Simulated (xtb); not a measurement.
**InI3 (SMILES [I][In]([I])[I]) at GFN0-xTB**

What is the energy change on altering one bond length of InI3 at GFN0-xTB? 

Program for the calculation: xtb 6.7.1 later snapshot.

6 further runs of the same task are left out: 6 set aside as unsound or not needed.

## Step 1: Starting point

InI3 has 4 atoms, charge 0, and is taken as a singlet. SMILES: `[I][In]([I])[I]`. Geometry: a GFN2-xTB relaxation, a rough one for these elements and not checked as a minimum.

Bond lengths: I1–In2 2.702 Å, In2–I3 2.702 Å, In2–I4 2.702 Å. Angles: I1–In2–I3 120.0°, I1–In2–I4 120.0°, I3–In2–I4 120.0°.

## Step 2: Energy and gradient at GFN0-xTB

input.inp reads:

```
$chrg 0
$spin 0
$end
```

in.coord reads:

```
$coord angs
    -0.2531800     0.4051300     2.6596900  I
     0.0000900     0.0001900     0.0000400  In
     1.2759900    -2.1985000    -0.9164200  I
    -1.0229000     1.7931800    -1.7433100  I
$end
```

Started as:

```sh
$ xtb in.coord --input input.inp --grad --gfn 0 > in.out 2> xtb.err
```

Standard output:

```text
* xtb version 6.7.1
[...]
          :  # basis functions                  40          :
[...]
          :  # electrons                        24          :
[...]
 Zeroth order Hamiltonian       ...        0 min,  0.000 sec ( 16.421%)
[...]
         ::                     SUMMARY                     ::
         :::::::::::::::::::::::::::::::::::::::::::::::::::::
         :: total energy             -11.925643098571 Eh    ::
         :: gradient norm              0.016173273921 Eh/a0 ::
         :: HOMO-LUMO gap              3.412198324965 eV    ::
         ::.................................................::
         :: H0 energy                -11.888791474022 Eh    ::
         :: repulsion energy           0.023922241234 Eh    ::
         :: electrostat energy        -0.059409497865 Eh    ::
         :: -> Gsolv                   0.000000000000 Eh    ::
         ::    -> Gsasa                0.000000000000 Eh    ::
         ::    -> Gshift               0.000000000000 Eh    ::
         :: dispersion energy         -0.001364367918 Eh    ::
         :: short-range corr.          0.000000000000 Eh    ::
         :: add. restraining           0.000000000000 Eh    ::
         :: total charge              -0.000000000000 e     ::
         :::::::::::::::::::::::::::::::::::::::::::::::::::::
[...]
        12        2.0000           -0.4264120             -11.6033 (HOMO)
        13                         -0.3010161              -8.1911 (LUMO)
[...]
     #   Z          covCN         q      C6AA      α(0)
     1  53          0.849    -0.136   380.326    33.687
     2  49          2.546     0.408   278.054    31.566
     3  53          0.849    -0.136   380.326    33.687
     4  53          0.849    -0.136   380.327    33.687
[...]
     #   Z sym  total        # sym  WBO       # sym  WBO       # sym  WBO
 ---------------------------------------------------------------------------
     1  53      1.187 --     2      0.958     4      0.114     3      0.114
     2  49      2.873 --     4      0.958     1      0.958     3      0.958
     3  53      1.187 --     2      0.958     4      0.114     1      0.114
     4  53      1.187 --     2      0.958     1      0.114     3      0.114
 ---------------------------------------------------------------------------
[...]
          | TOTAL ENERGY              -11.925643098571 Eh   |
          | GRADIENT NORM               0.016173273921 Eh/α |
          | HOMO-LUMO GAP               3.412198324965 eV   |
           -------------------------------------------------
[...]
```

Standard error:

```text
normal termination of xtb
```

Wall time 0.017 s (1 thread of Arm Neoverse V2, shared host).

## Step 3: The distorted shape, same level

mol.xyz reads:

```xyz
4

I     -0.444581     0.734961     2.797170
In    -0.191311     0.330021     0.137520
I      1.275990    -2.198500    -0.916420
I     -1.214301     2.123011    -1.605830
```

Started as:

```sh
$ xtb mol.xyz --chrg 0 -u 0 --gfn0 --grad > run.log 2> xtb.err
```

Standard output:

```text
* xtb version 6.7.1
[...]
[WARNING] Please study the warnings concerning your input carefully
-1- prog_main_parseArguments: The use of '--gfn0' is discouraged, please use '--gfn 0' next time
########################################################################
[...]
          :  # basis functions                  40          :
[...]
          :  # electrons                        24          :
[...]
 Zeroth order Hamiltonian       ...        0 min,  0.000 sec ( 16.168%)
[...]
         ::                     SUMMARY                     ::
         :::::::::::::::::::::::::::::::::::::::::::::::::::::
         :: total energy             -11.917666532637 Eh    ::
         :: gradient norm              0.030278236313 Eh/a0 ::
         :: HOMO-LUMO gap              2.552349784963 eV    ::
         ::.................................................::
         :: H0 energy                -11.874295124778 Eh    ::
         :: repulsion energy           0.016474227762 Eh    ::
         :: electrostat energy        -0.058507157093 Eh    ::
         :: -> Gsolv                   0.000000000000 Eh    ::
         ::    -> Gsasa                0.000000000000 Eh    ::
         ::    -> Gshift               0.000000000000 Eh    ::
         :: dispersion energy         -0.001338478528 Eh    ::
         :: short-range corr.          0.000000000000 Eh    ::
         :: add. restraining           0.000000000000 Eh    ::
         :: total charge               0.000000000000 e     ::
         :::::::::::::::::::::::::::::::::::::::::::::::::::::
[...]
        12        2.0000           -0.4269226             -11.6172 (HOMO)
        13                         -0.3331255              -9.0648 (LUMO)
[...]
     #   Z          covCN         q      C6AA      α(0)
     1  53          0.849    -0.136   380.351    33.688
     2  49          2.438     0.402   285.779    32.453
     3  53          0.740    -0.129   379.234    33.640
     4  53          0.849    -0.136   380.352    33.688
[...]
     #   Z sym  total        # sym  WBO       # sym  WBO       # sym  WBO
 ---------------------------------------------------------------------------
     1  53      1.290 --     2      1.007     4      0.181     3      0.102
     2  49      2.653 --     4      1.007     1      1.007     3      0.640
     3  53      0.844 --     2      0.640     4      0.102     1      0.102
     4  53      1.290 --     2      1.007     1      0.181     3      0.102
 ---------------------------------------------------------------------------
[...]
          | TOTAL ENERGY              -11.917666532637 Eh   |
          | GRADIENT NORM               0.030278236313 Eh/α |
          | HOMO-LUMO GAP               2.552349784963 eV   |
           -------------------------------------------------
[...]
```

Standard error:

```text
normal termination of xtb
```

It took 0.017 s on 1 thread of Arm Neoverse V2, shared host.

## Step 4: What came out

At GFN0-xTB:

```
                                                          quantity         value
                                         first shape: total energy  -11.92564 Eh
                                        first shape: dipole moment        0.00 D
                                          first shape: HOMO energy     -11.60 eV
                                          first shape: LUMO energy      -8.19 eV
                                        first shape: HOMO–LUMO gap       3.41 eV
                                    first shape: dispersion energy  -3.58 kJ/mol
                             first shape: largest force on an atom    0.482 eV/Å
                       first shape: mean polarisability (D4 model)   132.6 bohr³
                                     distorted shape: total energy  -11.91767 Eh
                                    distorted shape: dipole moment        4.54 D
                                      distorted shape: HOMO energy     -11.62 eV
                                      distorted shape: LUMO energy      -9.06 eV
                                    distorted shape: HOMO–LUMO gap       2.55 eV
                                distorted shape: dispersion energy  -3.51 kJ/mol
                         distorted shape: largest force on an atom    1.118 eV/Å
                   distorted shape: mean polarisability (D4 model)   133.5 bohr³
energy change with the In2–I3 bond stretched from 2.702 to 3.108 Å      0.217 eV
```

**Reading.** With the In2–I3 bond stretched from 2.702 to 3.108 Å the energy rises by 0.22 eV (20.9 kJ/mol). The first shape isn't relaxed at this level, so the change isn't measured from a minimum. The largest force (first shape) is 0.48 eV/Å: the shape isn't a stationary point for this species at this level.
